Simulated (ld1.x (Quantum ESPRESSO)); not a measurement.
# Pt: generating and testing a PAW potential, part 2 of 2

Do these settings give a usable potential? It is generated, then checked for transferability, scattering, ghosts and hardness.

ld1.x (Quantum ESPRESSO) 7.5; PBE, scalar-relativistic. Earlier steps stand in the parts before.

### Step 3. Configuration tests

Pt.test.in

```
 &input
   title='Pt', zed=78., rel=1, dft='PBE', iswitch=2,
   config='[Xe] 4f14 5d8 6s0 6p0'
 /
 &test
   file_pseudo='Pt.UPF', nconf=8,
   configts(1)='5s2 5p6 5d8 6s0 6p0',
   configts(2)='5s2 5p6 5d9 6s1 6p0',
   configts(3)='5s2 5p6 5d9 6s0 6p0',
   configts(4)='5s2 5p6 5d7 6s0 6p0',
   configts(5)='5s2 5p6 5d9.5 6s0.5 6p0',
   configts(6)='5s1 5p6 5d9 6s1 6p0',
   configts(7)='5s2 5p6 5d6 6s0 6p0',
   configts(8)='5s2 5p6 5d9 6s0 6p1'
 /
```

Launch:

```bash
ld1.x < Pt.test.in > Pt.test.out
```

Pt.test.out, the pseudopotential blocks, each with the warnings that came before it:

```text
     ---------------------- Testing the pseudopotential ----------------------

     Pt
     scalar relativistic calculation

     atomic number is 78.00   valence charge is 18.00
     dft =SLA  PW   PBX  PBC   lsd =0 sic =0 latt =0  beta=0.20 tr2=1.0E-14
     mesh =1277 r(mesh) =  98.81913 xmin = -7.00 dx = 0.01250

     n l     nl             e AE (Ry)        e PS (Ry)    De AE-PS (Ry)
     1 0     5S   1( 2.00)       -9.02316       -9.02316        0.00000
     2 1     5P   1( 6.00)       -5.64791       -5.64792        0.00000
     3 2     5D   1( 8.00)       -1.90197       -1.90198        0.00001
     2 0     6S   1( 0.00)       -1.62679       -1.62680        0.00001
     3 1     6P   1( 0.00)       -1.05468       -1.05467       -0.00000

     eps = 9.6E-16  iter =  4

     Etot =  -36824.897554 Ry,  -18412.448777 Ha, -501028.255408 eV
     Etotps =  -914.211930 Ry,    -457.105965 Ha,  -12438.486964 eV

     Ekin =     409.612946 Ry,     204.806473 Ha,    5573.068037 eV
     Encl =    -794.672450 Ry,    -397.336225 Ha,  -10812.069493 eV
     Ehrt =     177.978891 Ry,      88.989446 Ha,    2421.526177 eV
     Ecxc =    -707.131316 Ry,    -353.565658 Ha,   -9621.011685 eV
     (Ecc =     -61.492865 Ry,     -30.746432 Ha,    -836.653046 eV)

     ---------------------- End of pseudopotential test ----------------------

     ---------------------- Testing the pseudopotential ----------------------

     Pt
     [...]
     n l     nl             e AE (Ry)        e PS (Ry)    De AE-PS (Ry)
     1 0     5S   1( 2.00)       -7.48353       -7.48383        0.00030
     2 1     5P   1( 6.00)       -4.11726       -4.11735        0.00009
     3 2     5D   1( 9.00)       -0.45135       -0.45218        0.00083
     2 0     6S   1( 1.00)       -0.41593       -0.41596        0.00003
     3 1     6P   1( 0.00)       -0.06177       -0.06183        0.00006

     eps = 4.7E-15  iter = 14

     Etot =  -36827.040744 Ry,  -18413.520372 Ha, -501057.414987 eV
     Etotps =  -916.356146 Ry,    -458.178073 Ha,  -12467.660519 eV
     dEtot_ae =      -2.143189 Ry
     dEtot_ps =      -2.144217 Ry,   Delta E=       0.001027 Ry

     [...]
     ---------------------- End of pseudopotential test ----------------------

     ---------------------- Testing the pseudopotential ----------------------

     Pt
     [...]
     n l     nl             e AE (Ry)        e PS (Ry)    De AE-PS (Ry)
     1 0     5S   1( 2.00)       -8.08868       -8.08833       -0.00035
     2 1     5P   1( 6.00)       -4.72626       -4.72582       -0.00044
     3 2     5D   1( 9.00)       -1.05131       -1.05227        0.00096
     2 0     6S   1( 0.00)       -0.94666       -0.94678        0.00012
     3 1     6P   1( 0.00)       -0.48931       -0.48960        0.00029

     eps = 1.3E-16  iter = 16

     Etot =  -36826.365005 Ry,  -18413.182502 Ha, -501048.221089 eV
     Etotps =  -915.680061 Ry,    -457.840030 Ha,  -12458.461908 eV
     dEtot_ae =      -1.467450 Ry
     dEtot_ps =      -1.468131 Ry,   Delta E=       0.000681 Ry

     [...]
     ---------------------- End of pseudopotential test ----------------------

     ---------------------- Testing the pseudopotential ----------------------

     Pt
     [...]
     n l     nl             e AE (Ry)        e PS (Ry)    De AE-PS (Ry)
     1 0     5S   1( 2.00)      -10.07200      -10.07402        0.00202
     2 1     5P   1( 6.00)       -6.67718       -6.67882        0.00164
     3 2     5D   1( 7.00)       -2.84915       -2.84852       -0.00064
     2 0     6S   1( 0.00)       -2.37844       -2.37831       -0.00013
     3 1     6P   1( 0.00)       -1.70109       -1.70017       -0.00092

     eps = 7.9E-15  iter = 11

     Etot =  -36822.529665 Ry,  -18411.264833 Ha, -500996.038641 eV
     Etotps =  -911.843951 Ry,    -455.921975 Ha,  -12406.268973 eV
     dEtot_ae =       2.367889 Ry
     dEtot_ps =       2.367979 Ry,   Delta E=      -0.000090 Ry

     [...]
     ---------------------- End of pseudopotential test ----------------------

     ---------------------- Testing the pseudopotential ----------------------

     Pt
     [...]
     n l     nl             e AE (Ry)        e PS (Ry)    De AE-PS (Ry)
     1 0     5S   1( 2.00)       -7.39132       -7.39126       -0.00006
     2 1     5P   1( 6.00)       -4.03027       -4.02991       -0.00036
     3 2     5D   1( 9.50)       -0.38728       -0.38835        0.00107
     2 0     6S   1( 0.50)       -0.38679       -0.38676       -0.00004
     3 1     6P   1( 0.00)       -0.05090       -0.05095        0.00005

     eps = 8.3E-15  iter = 15

     Etot =  -36827.049767 Ry,  -18413.524884 Ha, -501057.537761 eV
     Etotps =  -916.365487 Ry,    -458.182743 Ha,  -12467.787599 eV
     dEtot_ae =      -2.152213 Ry
     dEtot_ps =      -2.153557 Ry,   Delta E=       0.001344 Ry

     [...]
     ---------------------- End of pseudopotential test ----------------------

     Warning: n=1, l=0 expected 0 nodes, found 1
     ---------------------- Testing the pseudopotential ----------------------

     Pt
     [...]
     n l     nl             e AE (Ry)        e PS (Ry)    De AE-PS (Ry)
     1 0     5S   1( 1.00)       -8.50760       -8.51882        0.01122  !
     2 1     5P   1( 6.00)       -5.09411       -5.09985        0.00574  !
     3 2     5D   1( 9.00)       -1.29312       -1.29493        0.00180
     2 0     6S   1( 1.00)       -1.03932       -1.03882       -0.00050
     3 1     6P   1( 0.00)       -0.53956       -0.54010        0.00054

     eps = 8.5E-15  iter = 12

     Etot =  -36819.066865 Ry,  -18409.533432 Ha, -500948.924835 eV
     Etotps =  -908.370680 Ry,    -454.185340 Ha,  -12359.012720 eV
     dEtot_ae =       5.830690 Ry
     dEtot_ps =       5.841249 Ry,   Delta E=      -0.010560 Ry

     [...]
     ---------------------- End of pseudopotential test ----------------------

     ---------------------- Testing the pseudopotential ----------------------

     Pt
     [...]
     n l     nl             e AE (Ry)        e PS (Ry)    De AE-PS (Ry)
     1 0     5S   1( 2.00)      -11.21341      -11.22039        0.00698  !
     2 1     5P   1( 6.00)       -7.79279       -7.79832        0.00553  !
     3 2     5D   1( 6.00)       -3.87548       -3.87561        0.00013
     2 0     6S   1( 0.00)       -3.18993       -3.19014        0.00021
     3 1     6P   1( 0.00)       -2.41356       -2.41145       -0.00211

     eps = 8.6E-16  iter = 10

     Etot =  -36819.174261 Ry,  -18409.587130 Ha, -500950.386034 eV
     Etotps =  -908.488099 Ry,    -454.244050 Ha,  -12360.610286 eV
     dEtot_ae =       5.723293 Ry
     dEtot_ps =       5.723830 Ry,   Delta E=      -0.000537 Ry

     [...]
     ---------------------- End of pseudopotential test ----------------------

     ---------------------- Testing the pseudopotential ----------------------

     Pt
     [...]
     n l     nl             e AE (Ry)        e PS (Ry)    De AE-PS (Ry)
     1 0     5S   1( 2.00)       -7.63424       -7.63373       -0.00051
     2 1     5P   1( 6.00)       -4.26994       -4.26920       -0.00074
     3 2     5D   1( 9.00)       -0.59640       -0.59720        0.00081
     2 0     6S   1( 0.00)       -0.52392       -0.52380       -0.00012
     3 1     6P   1( 1.00)       -0.13489       -0.13495        0.00006

     eps = 4.3E-15  iter = 17

     Etot =  -36826.669673 Ry,  -18413.334837 Ha, -501052.366315 eV
     Etotps =  -915.985043 Ry,    -457.992521 Ha,  -12462.611397 eV
     dEtot_ae =      -1.772119 Ry
     dEtot_ps =      -1.773113 Ry,   Delta E=       0.000994 Ry

     [...]
     ---------------------- End of pseudopotential test ----------------------
```

Excitation and ionisation energies from 5s2 5p6 5d8 6s0 6p0, with the error of the potential. A star marks tests that logged a warning.

```tsv
valence configuration	charge	ΔE all-electron (eV)	error AE − PS (meV)
5s2 5p6 5d9 6s1 6p0	0	-29.160	+14
5s2 5p6 5d9 6s0 6p0	+1	-19.966	+9.3
5s2 5p6 5d7 6s0 6p0	+3	32.217	-1.2
5s2 5p6 5d9.5 6s0.5 6p0	0	-29.282	+18
5s1 5p6 5d9 6s1 6p0 *	+1	79.331	-144
5s2 5p6 5d6 6s0 6p0	+4	77.869	-7.3
5s2 5p6 5d9 6s0 6p1	0	-24.111	+14
```

### Step 4. Logarithmic derivatives

Taken from the files of the generation run. The phase is arctan(r·u′/u) with u = r·R, unwrapped, with energies in Ry. A pole is an energy at which the radial function vanishes at the test radius. The pseudo phase is shifted by a multiple of π to meet the all-electron one at the reference energy. Levels narrower than the energy grid can be missing from the poles. Left out: s, where the overlap operator is not positive , so their phases aren't trusted. The last column is the largest difference on the grid between −1 and +1 Ry.

```tsv
channel	radius (bohr)	reference (Ry)	poles AE	poles PS	window around the reference with phases within 0.05 rad (Ry)	largest difference near zero (rad)
p	2.14	-1.05	-5.44	-5.44, 4.63	the whole range	0.018
d	2.14	-1.90	-0.98	-0.98	the whole range	0.003
```

Phases (rad) along the scan:

```tsv
E (Ry)	p AE	p PS	d AE	d PS
-11.00	1.407	1.407	1.418	1.417
-10.52	1.402	1.402	1.414	1.412
-10.04	1.396	1.395	1.409	1.408
-9.56	1.389	1.388	1.404	1.403
-9.08	1.380	1.380	1.399	1.397
-8.60	1.371	1.370	1.393	1.391
-8.12	1.358	1.358	1.386	1.384
-7.64	1.342	1.341	1.378	1.376
-7.16	1.317	1.317	1.369	1.367
-6.68	1.273	1.272	1.359	1.356
-6.20	1.137	1.136	1.346	1.344
-5.72	-1.090	-1.090	1.331	1.329
-5.24	-1.649	-1.649	1.313	1.310
-4.76	-1.730	-1.730	1.288	1.285
-4.28	-1.772	-1.772	1.254	1.251
-3.80	-1.806	-1.806	1.203	1.199
-3.32	-1.839	-1.839	1.113	1.108
-2.84	-1.877	-1.877	0.908	0.902
-2.36	-1.923	-1.923	0.168	0.161
-1.88	-1.985	-1.986	-1.081	-1.081
-1.40	-2.075	-2.075	-1.446	-1.447
-0.92	-2.218	-2.218	-1.583	-1.585
-0.44	-2.469	-2.470	-1.661	-1.663
0.04	-2.929	-2.935	-1.719	-1.722
0.52	-3.551	-3.567	-1.773	-1.776
1.00	-4.010	-4.028	-1.830	-1.833
1.48	-4.260	-4.278	-1.900	-1.902
1.96	-4.402	-4.420	-1.997	-1.998
2.44	-4.491	-4.510	-2.151	-2.151
2.92	-4.553	-4.573	-2.431	-2.432
3.40	-4.598	-4.621	-2.968	-2.981
3.88	-4.633	-4.660	-3.646	-3.683
4.36	-4.661	-4.694	-4.074	-4.115
4.84	-4.685	-4.727	-4.293	-4.334
```

### Step 5. Cutoff and ghost test in a Bessel basis

A separate test, outside the generator: the pseudo-atom's Hamiltonian at the reference potential is diagonalised in spherical Bessel functions j_l(qr) that vanish at 20 bohr, with q² up to the cutoff.

No cutoffs are read. The overlap operator is not positive in s (lowest eigenvalue -0.150), so the test is not defined there. The ghost test is not conclusive.

### Step 6. Outcome

What follows sums up all 2 parts.

| quantity | value |
| --- | --- |
| cutoffs | not determined |
| bound ghosts | not determined |
| largest test error (AE − PS) | -144 meV, for 5s1 5p6 5d9 6s1 6p0 (this test logged a warning) |
| largest phase difference near zero energy, channels read | 0.018 rad |
| lowest eigenvalue of the overlap (Bessel basis) | -0.150 (s) |
| density cutoff estimated by the generator | 440 Ry |

What this shows: The overlap operator is not positive definite in s, so a plane-wave run would break down once the basis is large enough. By total energies transferability is fair for so large an energy: the largest error is 144 meV on 79.3 eV, for 5s1 5p6 5d9 6s1 6p0. That test lies far up in energy; among those under 40 eV, nearer to bonding, the largest error is 18 meV. No cutoffs are read. Ghosts could not be judged. Near zero energy the phases of the channels with partial waves that could be evaluated agree within 0.018 rad. All of this concerns the isolated atom, not yet a solid.

Run time: the run behind this took 2.7 s of wall time on one thread of Arm Neoverse V1. The machine was shared with other jobs, which can slow a run.
